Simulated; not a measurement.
# Zr2AlC: the cost of one run

Computed with an electronic-structure code (DFT PBE, scalar-relativistic, plane waves, PAW, unless a step's input says otherwise).

## Step 1: The system as given

It takes space group Pmmm (No. 47, orthorhombic). Conventional cell: a = 2.791 Å, b = 3.704 Å, c = 5.925 Å, α = 90.00°, β = 90.00°, γ = 90.00°. Around Zr (site symmetry mm2) lie 2 C at 1.68 Å and 1 Zr at 1.88 Å. Al (site symmetry mmm) has 2 Zr at 2.02 Å as nearest neighbours. Around C (site symmetry mmm) lie 4 Zr at 1.68 Å.

As a file:

```cif
data_structure
_symmetry_space_group_name_H-M 'P 1'
_symmetry_Int_Tables_number 1
_cell_length_a 2.7911
_cell_length_b 3.7035
_cell_length_c 5.9254
_cell_angle_alpha 90.000
_cell_angle_beta 90.000
_cell_angle_gamma 90.000
_cell_volume 61.25
loop_
_atom_site_label
_atom_site_type_symbol
_atom_site_fract_x
_atom_site_fract_y
_atom_site_fract_z
_atom_site_occupancy
Zr1 Zr 0.00000 0.00000 0.34140 1
Zr2 Zr 0.00000 0.00000 0.65860 1
Al1 Al 0.00000 0.00000 0.00000 1
C1 C 0.50000 0.00000 0.50000 1
```

A structure generator made this guess: random cell by space group and Wyckoff sites (Pmmm, No. 47). The dimensions are guesses.

## Step 2: A first look at the guess

File input.yaml:

```yaml
crystal:
  lattice:
    - [2.79107646, 0.0, 0.0]
    - [0.0, 3.7035118, 0.0]
    - [0.0, 0.0, 5.92544838]
  atoms:
    - { symbol: Zr, position: [0.0, 0.0, 0.34139786] }
    - { symbol: Zr, position: [0.0, 0.0, 0.65860214] }
    - { symbol: Al, position: [0.0, 0.0, 0.0] }
    - { symbol: C, position: [0.5, 0.0, 0.5] }
basis:
  ecutwfc: 420
kpoints:
  mp_grid: { grid: [6, 6, 4] }
hamiltonian:
  xc: pbe
scf:
  occupations: { method: gaussian, width: 0.1 }
  lower_state_search: "off"
output:
  forces: true
  stress: true
  eigenvalues: true
```

On the command line:

```bash
> dft run input.yaml --threads 1 --pin off --max-ram 2560MiB --backend cpu --events-out ev --progress --plain --runs-dir out
```

What time and memory should one allow on 1 thread of AMD EPYC 9R45 (Zen 5), shared host?

About 1.6 s, with a peak of 0.38 GiB.
